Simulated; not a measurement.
# Ba2HfC2: what a guessed cell relaxes into

Where does this trial cell of Ba2HfC2 go when cell and atoms are let free?

Computed with an electronic-structure code (DFT PBE, scalar-relativistic, plane waves, PAW, unless a step's input says otherwise).

### 1 Starting point

The structure is hexagonal, space group P6/mmm (No. 191). The conventional cell has a = 5.701 Å, b = 5.701 Å, c = 4.882 Å, α = 90.00°, β = 90.00°, γ = 120.00°. Ba (site symmetry -6m2) is surrounded by 2 C at 2.44 Å. Around Hf (site symmetry 6/mmm) lie 6 Ba at 3.29 Å. C (site symmetry -6m2) has 2 Ba at 2.44 Å in its first shell of neighbours.

As a file:

```
Ba Hf C
1.0
     5.70148    0.00000    0.00000
    -2.85074    4.93763    0.00000
     0.00000    0.00000    4.88187
Ba Hf C
2 1 2
Direct
  0.33333 0.66667 0.00000
  0.66667 0.33333 0.00000
  0.00000 0.00000 0.00000
  0.33333 0.66667 0.50000
  0.66667 0.33333 0.50000
```

A structure generator made this guess: random cell by space group and Wyckoff sites (P6/mmm, No. 191). Lengths come from tabulated atomic sizes and are only a guess.

### 2 A first look at the guess

Contents of input.yaml:

```yaml
crystal:
  lattice:
    - [5.70147985, 0.0, 0.0]
    - [-2.85073992, 4.93762639, 0.0]
    - [0.0, 0.0, 4.88186929]
  atoms:
    - { symbol: Ba, position: [0.33333333, 0.66666667, 0.0] }
    - { symbol: Ba, position: [0.66666667, 0.33333333, 0.0] }
    - { symbol: Hf, position: [0.0, 0.0, 0.0] }
    - { symbol: C, position: [0.33333333, 0.66666667, 0.5] }
    - { symbol: C, position: [0.66666667, 0.33333333, 0.5] }
basis:
  ecutwfc: 420
kpoints:
  mp_grid: { grid: [6, 6, 4] }
hamiltonian:
  xc: pbe
scf:
  occupations: { method: gaussian, width: 0.1 }
  lower_state_search: "off"
output:
  forces: true
  stress: true
  eigenvalues: true
```

On the command line:

```sh
dft run input.yaml --threads 1 --pin off --max-ram 2560MiB --backend cpu --events-out ev --progress --plain --runs-dir out
```

The program printed, shortened:

```text
Warning: RAYON_NUM_THREADS=1 ignored (pool sized by the plan → 1); use --threads N
[...]
Pseudopotentials: kind: paw
Pseudopotential: Ba, paw, valence charge 10, recommended cutoff 420 eV (normal), Ba.paw
Pseudopotential: Hf, paw, valence charge 26, recommended cutoff 420 eV (normal), Hf.paw
Pseudopotential: C, paw, valence charge 4, recommended cutoff 420 eV (normal), C.paw
Functional definition: PBE
[...]
Crystal: 5 atoms, lattice volume = 137.433 Å³
Basis set: ecut = 420 eV, 2705 PW (Γ), exchange–correlation on 80×80×72 points (8 copies of the dense FFT grid, shifted against one another)
Bands: 33, of which v1, the nominal top of the filled ones, is band 27 counted from 1 (26 counted from 0)
Symmetry: 24 space group operations
Space group: P6/mmm (ITA 191), of the structure as read, at distance tolerance 5.2e-5 Å
k-points: 21 of 144
[...]
SCF iter   1: F=—  HF=-28107.469730 eV  |F-HF|=—  |Δ(HF+E_count)|=         —  Δρ=9.49e-3  dr2=1.76e-1  ethr=1.77e-3  ⟨swp⟩=6.7  Hψ=2938  notcnv=0
[...]
SCF iter   9: F=-28107.448669 eV  HF=-28107.448669 eV  |F-HF|=1.82e-8  |Δ(HF+E_count)|=   1.64e-7  Δρ=4.70e-6  dr2=4.50e-8  ethr=1.85e-10  ⟨swp⟩=7.9  Hψ=3229  notcnv=0
[...]
SCF converged after 9 iterations
Free energy (F): -28107.448669 eV
[...]
E sigma→0 (E₀):  -28107.427341 eV
Entropy (-TS):   -0.042656 eV (-8.531 meV/atom)
Fermi energy:    8.788854 eV
[...]
--- Forces (eV/Å), atoms counted from 1 ---
  atom   1  Ba     0.00000000    -0.00000000    -0.00000000
  atom   2  Ba    -0.00000000     0.00000000     0.00000000
  atom   3  Hf     0.00000000    -0.00000000     0.00000000
  atom   4  C     -0.00000000    -0.00000000    -0.00000000
  atom   5  C      0.00000000     0.00000000     0.00000000
[...]
--- Stress (GPa, compression-positive) ---
        5.879875      -0.000000       0.000000
        0.000000       5.879875       0.000000
        0.000000       0.000000      -0.955707
  P = ⅓ Tr σ = 3.6013 GPa (36.013 kbar)
--- Band table (eV; the first three rows and the last of 21) ---
[...]
```

Wall time 15 s (1 thread of Arm Neoverse N1, shared host); peak memory 0.42 GiB.

Read-out: pressure 3.6 GPa, largest force 0.00 eV/Å, gap on this mesh none (metal). A guess like this is first relaxed loosely on the coarse mesh.

### 3 Coarse relaxation

input.yaml, as its differences from that of step 2:

```diff
@@ -24 +24,6 @@
   eigenvalues: true
+relax:
+  adjacent_minimum: "off"
+  f_tol: 0.04
+  max_steps: 70
+  cell: { stress_tol: 0.4 }
```

On the command line:

```sh
dft run input.yaml --threads 1 --pin off --max-ram 2560MiB --backend cpu --events-out ev --progress --plain --runs-dir out
```

The program printed:

```text
Warning: RAYON_NUM_THREADS=1 ignored (pool sized by the plan → 1); use --threads N
Engine: dft, aarch64-unknown-linux-gnu
[... 5 set-up lines as earlier in the session ...]
  parameter kappa = 0.804
  parameter beta = 0.06672455060314922
  exchange = pbe_x(kappa = kappa, mu = beta*pi^2/3)
  correlation = pbe_c(beta = beta)
Crystal: 5 atoms, lattice volume = 137.433 Å³
Basis set: ecut = 420 eV, 2705 PW (Γ), exchange–correlation on 80×80×72 points (8 copies of the dense FFT grid, shifted against one another)
Bands: 33, of which v1, the nominal top of the filled ones, is band 27 counted from 1 (26 counted from 0)
[... 2 set-up lines as earlier in the session ...]
k-points: 21 of 144
Non-local potential: Ba, projectors of the file, l = 0: 3, l = 1: 2, l = 2: 2, l = 3: 2
Non-local potential: Hf, projectors of the file, l = 0: 3, l = 1: 2, l = 2: 2, l = 3: 3
Non-local potential: C, projectors of the file, l = 0: 2, l = 1: 2, l = 2: 1
PAW form: soft (Blöchl's): semilocal exchange-correlation on the pseudo side does not see the compensation charge
PAW one-centre angular grid: Ba, 194 points (default); XC on 64 Gauss nodes
PAW one-centre angular grid: Hf, 590 points (default); XC on 64 Gauss nodes
PAW one-centre angular grid: C, 110 points (default); XC on 64 Gauss nodes
Initial density: superposition of atomic densities (neutral atoms: chi_scale 0, normalization atom), corrected by the library's trained network
Initial wavefunctions: pseudopotential atomic-orbital guess
Functional: x = pbe(κ = 0.804, μ = 0.2195149727645171), c = pbe(β = 0.06672455060314922)
SCF iter   1: F=—  HF=-28107.469731 eV  |F-HF|=—  |Δ(HF+E_count)|=         —  Δρ=9.49e-3  dr2=1.76e-1  ethr=1.77e-3  ⟨swp⟩=6.7  Hψ=2938  notcnv=0
preconditioner: auto → Kerker (q_TF=auto, 2.335 Å⁻¹)  [metal: Δε(μ)=0.018 eV  Ē_g=9.958 eV  σ=0.100 eV  W_gap=0.10  n_scr=26 (ndim 8)  ℏωp=20.5 eV  f_vac=0.000  D(μ)=8.28/eV (n_scr^D=70)]
SCF iter   2: F=—  HF=-28107.455812 eV  |F-HF|=—  |Δ(HF+E_count)|=   1.39e-2  Δρ=5.39e-3  dr2=6.72e-2  ethr=3.26e-4  ⟨swp⟩=1.2  Hψ=866  notcnv=0
SCF iter   3: F=—  HF=-28107.448441 eV  |F-HF|=—  |Δ(HF+E_count)|=   7.37e-3  Δρ=6.15e-4  dr2=7.42e-4  ethr=1.25e-4  ⟨swp⟩=2.0  Hψ=1117  notcnv=0
SCF iter   4: F=—  HF=-28107.448646 eV  |F-HF|=—  |Δ(HF+E_count)|=   2.05e-4  Δρ=2.87e-4  dr2=2.61e-4  ethr=1.37e-6  ⟨swp⟩=2.0  Hψ=1200  notcnv=0
SCF iter   5: F=—  HF=-28107.448665 eV  |F-HF|=—  |Δ(HF+E_count)|=   1.98e-5  Δρ=1.01e-4  dr2=3.02e-5  ethr=4.83e-7  ⟨swp⟩=2.0  Hψ=847  notcnv=0
SCF iter   6: F=—  HF=-28107.448668 eV  |F-HF|=—  |Δ(HF+E_count)|=   2.62e-6  Δρ=5.89e-5  dr2=7.23e-6  ethr=5.59e-8  ⟨swp⟩=2.0  Hψ=1197  notcnv=0  defer=5
SCF iter   7: F=—  HF=-28107.448672 eV  |F-HF|=—  |Δ(HF+E_count)|=   3.45e-6  Δρ=3.87e-5  dr2=3.01e-6  ethr=1.34e-8  ⟨swp⟩=2.1  Hψ=1252  notcnv=0  defer=5
SCF iter   8: F=—  HF=-28107.448669 eV  |F-HF|=—  |Δ(HF+E_count)|=   2.23e-6  Δρ=1.06e-5  dr2=1.95e-7  ethr=5.58e-9  ⟨swp⟩=2.6  Hψ=1283  notcnv=0  defer=5
SCF iter   9: F=-28107.448669 eV  HF=-28107.448669 eV  |F-HF|=1.83e-8  |Δ(HF+E_count)|=   1.65e-7  Δρ=4.70e-6  dr2=4.49e-8  ethr=1.85e-10  ⟨swp⟩=7.9  Hψ=3228  notcnv=0
SCF 1 converged in 9 iterations: F = -28107.448669 eV  dr2 = 4.49e-8
relax step   1: F+E_penalty+E_count = -28107.44866945 eV  Δ(F+E_penalty+E_count) = +0.000e0 eV  max|allowed force component| = 4.071e-17 eV/Å  Δτ_max = 0.0000 Å  P = +3.601 GPa  Ω = 137.433 Å³  (9 SCF iters, dr2 threshold 1.00e-7 eV, accepted)
Crystal: 5 atoms, lattice volume = 150.162 Å³
Basis set: ecut = 420 eV, 2909 PW (Γ), exchange–correlation on 80×80×72 points (8 copies of the dense FFT grid, shifted against one another)
Initial density: handed on by an earlier stage of this run
Initial wavefunctions: those handed on with the density
SCF iter   1: F=—  HF=-28107.990166 eV  |F-HF|=—  |Δ(HF+E_count)|=         —  Δρ=2.60e-2  dr2=3.35e0  ethr=3.10e-3  ⟨swp⟩=8.1  Hψ=3180  notcnv=0
preconditioner: auto → Kerker (q_TF=auto, 2.301 Å⁻¹)  [metal: Δε(μ)=0.004 eV  Ē_g=9.903 eV  σ=0.100 eV  W_gap=0.02  n_scr=26 (ndim 8)  ℏωp=19.6 eV  f_vac=0.000  D(μ)=10.70/eV (n_scr^D=130)]
SCF iter   2: F=—  HF=-28107.802867 eV  |F-HF|=—  |Δ(HF+E_count)|=   1.87e-1  Δρ=9.05e-3  dr2=3.51e-1  ethr=3.10e-3  ⟨swp⟩=1.7  Hψ=917  notcnv=0  defer=6
SCF iter   3: F=—  HF=-28107.771033 eV  |F-HF|=—  |Δ(HF+E_count)|=   3.18e-2  Δρ=2.77e-3  dr2=3.47e-2  ethr=6.50e-4  ⟨swp⟩=2.0  Hψ=1044  notcnv=0  defer=9
SCF iter   4: F=—  HF=-28107.765402 eV  |F-HF|=—  |Δ(HF+E_count)|=   5.63e-3  Δρ=1.31e-3  dr2=8.59e-3  ethr=6.42e-5  ⟨swp⟩=2.0  Hψ=1080  notcnv=0  defer=9
SCF iter   5: F=—  HF=-28107.763202 eV  |F-HF|=—  |Δ(HF+E_count)|=   2.20e-3  Δρ=9.64e-4  dr2=2.82e-3  ethr=1.59e-5  ⟨swp⟩=2.0  Hψ=1130  notcnv=0  defer=9
SCF iter   6: F=—  HF=-28107.763064 eV  |F-HF|=—  |Δ(HF+E_count)|=   1.38e-4  Δρ=3.21e-4  dr2=3.18e-4  ethr=5.22e-6  ⟨swp⟩=2.1  Hψ=1160  notcnv=0  defer=9
SCF iter   7: F=—  HF=-28107.762926 eV  |F-HF|=—  |Δ(HF+E_count)|=   1.38e-4  Δρ=9.92e-5  dr2=1.64e-5  ethr=5.89e-7  ⟨swp⟩=2.4  Hψ=1309  notcnv=0  defer=9
SCF iter   8: F=—  HF=-28107.762932 eV  |F-HF|=—  |Δ(HF+E_count)|=   5.45e-6  Δρ=2.84e-5  dr2=1.73e-6  ethr=3.05e-8  ⟨swp⟩=2.2  Hψ=1263  notcnv=0  defer=9
SCF iter   9: F=-28107.762932 eV  HF=-28107.762932 eV  |F-HF|=1.30e-7  |Δ(HF+E_count)|=   4.74e-7  Δρ=1.36e-5  dr2=4.17e-7  ethr=9.26e-10  ⟨swp⟩=9.6  Hψ=3813  notcnv=0
SCF 2 converged in 9 iterations: F = -28107.762932 eV  dr2 = 4.17e-7
relax step   2: F+E_penalty+E_count = -28107.76293205 eV  Δ(F+E_penalty+E_count) = -3.143e-1 eV  max|allowed force component| = 2.868e-17 eV/Å  Δτ_max = 0.0000 Å  P = +0.557 GPa  Ω = 150.162 Å³  energy of the carried Pulay correction = -5.588e-3 eV  (9 SCF iters, dr2 threshold 5.00e-7 eV, accepted)
Crystal: 5 atoms, lattice volume = 153.114 Å³
Basis set: ecut = 420 eV, 2997 PW (Γ), exchange–correlation on 80×80×72 points (8 copies of the dense FFT grid, shifted against one another)
SCF iter   1: F=—  HF=-28108.113966 eV  |F-HF|=—  |Δ(HF+E_count)|=         —  Δρ=2.78e-2  dr2=3.35e0  ethr=3.10e-3  ⟨swp⟩=8.6  Hψ=3426  notcnv=0
preconditioner: auto → Kerker (q_TF=auto, 2.293 Å⁻¹)  [metal: Δε(μ)=0.028 eV  Ē_g=9.924 eV  σ=0.100 eV  W_gap=0.16  n_scr=26 (ndim 8)  ℏωp=19.4 eV  f_vac=0.000  D(μ)=8.74/eV (n_scr^D=82)]
SCF iter   2: F=—  HF=-28107.931419 eV  |F-HF|=—  |Δ(HF+E_count)|=   1.83e-1  Δρ=1.16e-2  dr2=5.78e-1  ethr=3.10e-3  ⟨swp⟩=2.1  Hψ=1211  notcnv=0  defer=5
SCF iter   3: F=—  HF=-28107.888022 eV  |F-HF|=—  |Δ(HF+E_count)|=   4.34e-2  Δρ=2.00e-3  dr2=1.25e-2  ethr=1.07e-3  ⟨swp⟩=2.3  Hψ=899  notcnv=0  defer=9
SCF iter   4: F=—  HF=-28107.889984 eV  |F-HF|=—  |Δ(HF+E_count)|=   1.96e-3  Δρ=1.12e-3  dr2=2.25e-3  ethr=2.31e-5  ⟨swp⟩=2.0  Hψ=1248  notcnv=0  defer=9
SCF iter   5: F=—  HF=-28107.889383 eV  |F-HF|=—  |Δ(HF+E_count)|=   6.01e-4  Δρ=5.49e-4  dr2=8.95e-4  ethr=4.17e-6  ⟨swp⟩=2.7  Hψ=1295  notcnv=0  defer=9
SCF iter   6: F=—  HF=-28107.889350 eV  |F-HF|=—  |Δ(HF+E_count)|=   3.27e-5  Δρ=2.59e-4  dr2=2.02e-4  ethr=1.66e-6  ⟨swp⟩=2.0  Hψ=1137  notcnv=0  defer=9
SCF iter   7: F=—  HF=-28107.889317 eV  |F-HF|=—  |Δ(HF+E_count)|=   3.32e-5  Δρ=8.46e-5  dr2=2.44e-5  ethr=3.74e-7  ⟨swp⟩=2.0  Hψ=1230  notcnv=0  defer=9
SCF iter   8: F=—  HF=-28107.889319 eV  |F-HF|=—  |Δ(HF+E_count)|=   2.27e-6  Δρ=4.07e-5  dr2=4.60e-6  ethr=4.51e-8  ⟨swp⟩=2.0  Hψ=1148  notcnv=0  defer=9
SCF iter   9: F=-28107.889320 eV  HF=-28107.889320 eV  |F-HF|=4.60e-8  |Δ(HF+E_count)|=   7.92e-7  Δρ=6.95e-6  dr2=1.16e-7  ethr=9.26e-10  ⟨swp⟩=9.7  Hψ=4623  notcnv=0
SCF 3 converged in 9 iterations: F = -28107.889320 eV  dr2 = 1.16e-7
relax step   3: F+E_penalty+E_count = -28107.88932032 eV  Δ(F+E_penalty+E_count) = -1.264e-1 eV  max|allowed force component| = 1.568e-16 eV/Å  Δτ_max = 0.0000 Å  P = -0.458 GPa  Ω = 153.114 Å³  energy of the carried Pulay correction = -7.020e-3 eV  (9 SCF iters, dr2 threshold 5.00e-7 eV, accepted)
[... 13 lines left out ...]
relax step   4: F+E_penalty+E_count = -28107.87500967 eV  Δ(F+E_penalty+E_count) = +1.431e-2 eV  max|allowed force component| = 1.018e-16 eV/Å  Δτ_max = 0.0000 Å  P = +1.786 GPa  Ω = 150.216 Å³  energy of the carried Pulay correction = -6.153e-3 eV  (9 SCF iters, dr2 threshold 5.00e-7 eV, rejected (line search))
[... 15 lines left out ...]
relax step   5: F+E_penalty+E_count = -28107.93227138 eV  Δ(F+E_penalty+E_count) = -4.295e-2 eV  max|allowed force component| = 3.516e-17 eV/Å  Δτ_max = 0.0000 Å  P = -0.532 GPa  Ω = 157.209 Å³  energy of the carried Pulay correction = -8.788e-3 eV  (11 SCF iters, accepted)
[... 12 lines left out ...]
relax step   6: F+E_penalty+E_count = -28107.93823521 eV  Δ(F+E_penalty+E_count) = -5.964e-3 eV  max|allowed force component| = 1.274e-16 eV/Å  Δτ_max = 0.0000 Å  P = -0.046 GPa  Ω = 154.739 Å³  energy of the carried Pulay correction = -7.836e-3 eV  (8 SCF iters, dr2 threshold 5.00e-7 eV, accepted)
Basis set: ecut = 420 eV, 3063 PW (Γ), exchange–correlation on 90×90×64 points (8 copies of the dense FFT grid, shifted against one another)
Initial wavefunctions: pseudopotential atomic-orbital guess (no wavefunctions were taken with the density)
iter 1 solved again at ethr=1.33e-6 eV; its pass at ethr=3.10e-3 eV (dr2=7.18e-4 eV) is discarded
SCF iter   1: F=—  HF=-28107.965596 eV  |F-HF|=—  |Δ(HF+E_count)|=         —  Δρ=6.47e-4  dr2=5.09e-4  ethr=1.33e-6  ⟨swp⟩=2.9  Hψ=4644  notcnv=0
preconditioner: auto → Kerker (q_TF=auto, 2.289 Å⁻¹)  [metal: Δε(μ)=0.021 eV  Ē_g=9.987 eV  σ=0.100 eV  W_gap=0.12  n_scr=26 (ndim 8)  ℏωp=19.3 eV  f_vac=0.000  D(μ)=5.82/eV (n_scr^D=44)]
SCF iter   2: F=—  HF=-28107.965841 eV  |F-HF|=—  |Δ(HF+E_count)|=   2.45e-4  Δρ=3.29e-4  dr2=1.03e-4  ethr=9.42e-7  ⟨swp⟩=2.1  Hψ=868  notcnv=0
SCF iter   3: F=—  HF=-28107.965958 eV  |F-HF|=—  |Δ(HF+E_count)|=   1.16e-4  Δρ=7.75e-5  dr2=2.11e-6  ethr=1.90e-7  ⟨swp⟩=2.0  Hψ=1174  notcnv=0
SCF iter   4: F=—  HF=-28107.965969 eV  |F-HF|=—  |Δ(HF+E_count)|=   1.14e-5  Δρ=3.83e-5  dr2=8.99e-7  ethr=3.90e-9  ⟨swp⟩=2.4  Hψ=1327  notcnv=0
SCF iter   5: F=—  HF=-28107.965971 eV  |F-HF|=—  |Δ(HF+E_count)|=   1.72e-6  Δρ=5.16e-6  dr2=3.44e-8  ethr=1.66e-9  ⟨swp⟩=2.0  Hψ=1266  notcnv=0
SCF iter   6: F=—  HF=-28107.965971 eV  |F-HF|=—  |Δ(HF+E_count)|=   2.64e-8  Δρ=1.42e-6  dr2=3.87e-9  ethr=5.93e-12  ⟨swp⟩=5.9  Hψ=3083  notcnv=0
SCF iter   7: F=-28107.965971 eV  HF=-28107.965971 eV  |F-HF|=1.35e-10  |Δ(HF+E_count)|=   1.76e-9  Δρ=6.28e-7  dr2=8.95e-10  ethr=5.93e-12  ⟨swp⟩=4.1  Hψ=2476  notcnv=0
SCF 7 converged in 7 iterations: F = -28107.965971 eV  dr2 = 8.95e-10
relax step   7: F+E_penalty+E_count = -28107.96597072 eV  Δ(F+E_penalty+E_count) = -2.774e-2 eV  max|allowed force component| = 1.515e-16 eV/Å  Δτ_max = 0.0000 Å  P = +0.163 GPa  Ω = 154.739 Å³  stress off target by 2.79e-1 GPa  SCF on the basis re-selected at this cell (its energy is not comparable with the rows above)  (7 SCF iters)
basis re-selected at this cell: Δ(F+E_penalty+E_count) = -2.774e-2 eV, ΔP = +0.209 GPa vs the last step (what re-selecting the basis moved, of the pressure what is left beyond the Pulay correction that the steps carried, after the strain that the cell walked since its last selection, with what the two solves' SCF thresholds leave and, on support functions, any second-order correction that the steps lacked; it is no measure of the basis error at this ecutwfc). The dense FFT grid was sized anew with the basis: this SCF ran on 45×45×32 points, the steps before it on 40×40×36, so part of this shift can come from that change (see relax.cell in the input reference). This SCF's stress stands 2.79e-1 GPa from its target on what of the cell is left free (relax.cell.stress_tol is 4.00e-1 GPa) and its largest allowed force component is 1.51e-16 eV/Å (relax.f_tol is 4.00e-2 eV/Å): within both
SCF converged after 7 iterations
Free energy (F): -28107.965971 eV
Harris-Foulkes:  -28107.965971 eV  (|F-HF|=1.35e-10)
Internal energy: -28107.936873 eV  (E = F + TS)
E sigma→0 (E₀):  -28107.951422 eV
Entropy (-TS):   -0.029098 eV (-5.820 meV/atom)
Fermi energy:    7.470261 eV
--- Per-component energies (eV) ---
  E_band       = -416.313251
  E_kinetic    = 920.497519
  E_local      = -8617.747665  (includes V_loc(G=0)·N_el)
  E_nonlocal   = -1070.827765
  E_hartree    = 3828.774989
  E_xc         = -724.719207
  E_vxc        = -646.524930  (∫ρ·V_xc dr)
  E_paw        = -17575.410051  (= ΣΔE_a)
  E_vpaw       = 1340.739843  (= ΣTr[D̂ρ^β])
  E_aug_tail   = 0.000001  (compensation charges beyond the density's cutoff)
  E_ewald      = -4868.504694
  E_smearing   = -0.029098  (= −TS)
  E_closure    = -0.000000  (closes the sum)
  Σ components = -28107.965971   (vs F -28107.965971, Δ=0.00e0)
--- Forces (eV/Å), atoms counted from 1 ---
  atom   1  Ba    -0.00000000     0.00000000    -0.00000000
  atom   2  Ba     0.00000000    -0.00000000     0.00000000
  atom   3  Hf     0.00000000     0.00000000     0.00000000
  atom   4  C     -0.00000000     0.00000000     0.00000000
  atom   5  C      0.00000000    -0.00000000    -0.00000000
  max |Σ_I F_I| component: 1.73e-17 eV/Å
--- Stress (GPa, compression-positive) ---
        0.278544      -0.000000      -0.000000
       -0.000000       0.278544      -0.000000
       -0.000000      -0.000000      -0.067996
  P = ⅓ Tr σ = 0.1630 GPa (1.630 kbar)
--- Band table (eV; the first three rows and the last of 21) ---
  k-point 0: bands = ["-56.2236", "-25.1102", "-24.6402", "-24.6402", "-19.8759", "-19.6272", "-6.2858", "-6.2690", "-6.2690", "-6.2062", "-6.2062", "-6.0628", "-6.0623", "-5.9167", "-5.6744", "-5.6112", "-5.6112", "-4.6640", "-4.6640", "-1.6161", "-1.1308", "4.4747", "6.9138", "6.9138", "7.2810", "7.6063", "7.6063", "8.1879", "8.1879", "8.3417", "8.3417", "9.0358", "9.0358"]
  k-point 1: bands = ["-56.2236", "-25.1125", "-24.6401", "-24.6401", "-19.8641", "-19.6163", "-6.5002", "-6.2828", "-6.2688", "-6.2688", "-6.2063", "-6.2063", "-6.2041", "-6.0628", "-6.0623", "-5.5820", "-5.5820", "-4.6388", "-4.6388", "-0.1211", "0.2984", "4.7682", "6.1631", "6.1631", "6.8526", "6.8526", "7.5380", "8.0433", "8.1607", "8.3216", "8.3216", "8.5392", "8.5392"]
  k-point 2: bands = ["-56.2236", "-25.1147", "-24.6399", "-24.6399", "-19.8522", "-19.6055", "-6.9250", "-6.6035", "-6.2847", "-6.2685", "-6.2685", "-6.2063", "-6.2063", "-6.0628", "-6.0623", "-5.5524", "-5.5524", "-4.6133", "-4.6133", "1.9534", "2.3172", "5.0269", "5.5457", "5.6329", "5.6329", "5.7097", "6.4025", "6.4025", "8.3341", "8.3341", "8.4993", "8.4993", "8.5424"]
  k-point 20: bands = ["-56.2236", "-25.1147", "-24.6405", "-24.6405", "-19.7294", "-19.7294", "-6.7678", "-6.7678", "-6.2855", "-6.2685", "-6.2685", "-6.2059", "-6.2059", "-6.0658", "-6.0643", "-5.7122", "-5.0856", "-5.0856", "-4.4260", "2.1263", "2.1263", "5.0714", "5.5471", "5.5471", "5.8922", "5.9338", "5.9338", "7.2401", "7.2401", "7.3544", "8.3324", "8.3324", "8.7525"]
--- Relaxed structure (6 steps of the walk, 5 accepted, 1 SCFs on fresh bases) ---
  F+E_penalty+E_count = -28107.96597072 eV   max|allowed force component| = 1.515e-16 eV/Å   (the final SCF, on the basis selected at the relaxed cell)
  cell:  # Å, volume = 154.7389 Å³
    - [6.241576485758668, -3.1602107943158345e-9, -1.8280539223386984e-27]
    - [-3.1207882401425113, 5.405363797910714, 3.1267844777031293e-18]
    - [2.4292267077070347e-34, 3.0914759257071725e-18, 4.58648694676953]
  atoms:
    - { symbol: Ba, position: [0.3333333333333333, 0.6666666666666665, 4.81482486096809e-34] }
    - { symbol: Ba, position: [0.6666666666666665, 0.3333333333333332, -6.2592723192585165e-34] }
    - { symbol: Hf, position: [1.5433083904403564e-34, -1.5862105559211763e-34, 1.8546030753437107e-68] }
    - { symbol: C, position: [0.3333333333333333, 0.6666666666666665, 0.4999999999999999] }
    - { symbol: C, position: [0.6666666666666665, 0.3333333333333332, 0.4999999999999999] }
```

It took 2.1 min on 1 thread of Arm Neoverse N1, shared host; peak memory 0.46 GiB.

The steps of the relaxation:

```csv
step,energy from step 1 (eV/cell),largest force component (eV/Å),pressure (GPa),volume (Å³)
1,0.0000,0.0000,3.60,137.43
2,-0.3143,0.0000,0.56,150.16
3,-0.4407,0.0000,-0.46,153.11
4,-0.4263,0.0000,1.79,150.22
5,-0.4836,0.0000,-0.53,157.21
6,-0.4896,0.0000,-0.05,154.74
7,-0.5173,0.0000,0.16,154.74
```

Step 1 is the start. Step 7 repeats the geometry before it on a plane-wave basis chosen anew for that cell, so its energy need not be comparable with the rows above. Step 4 was tried and not accepted.

|  | before | after | change |
| --- | --- | --- | --- |
| a (Å) | 5.701 | 6.242 | +9.5 % |
| b (Å) | 5.701 | 6.242 | +9.5 % |
| c (Å) | 4.882 | 4.586 | -6.1 % |
| volume (Å³/atom) | 27.49 | 30.95 | +12.6 % |
| shortest distance (Å) | 2.441 | 2.293 | -6.1 % |
| space group (0.01 Å) | P6/mmm | P6/mmm | same |

Forces and stress were held to the start's 24 operations: a distortion of lower symmetry was not tested.

[end of part 1 of 2]
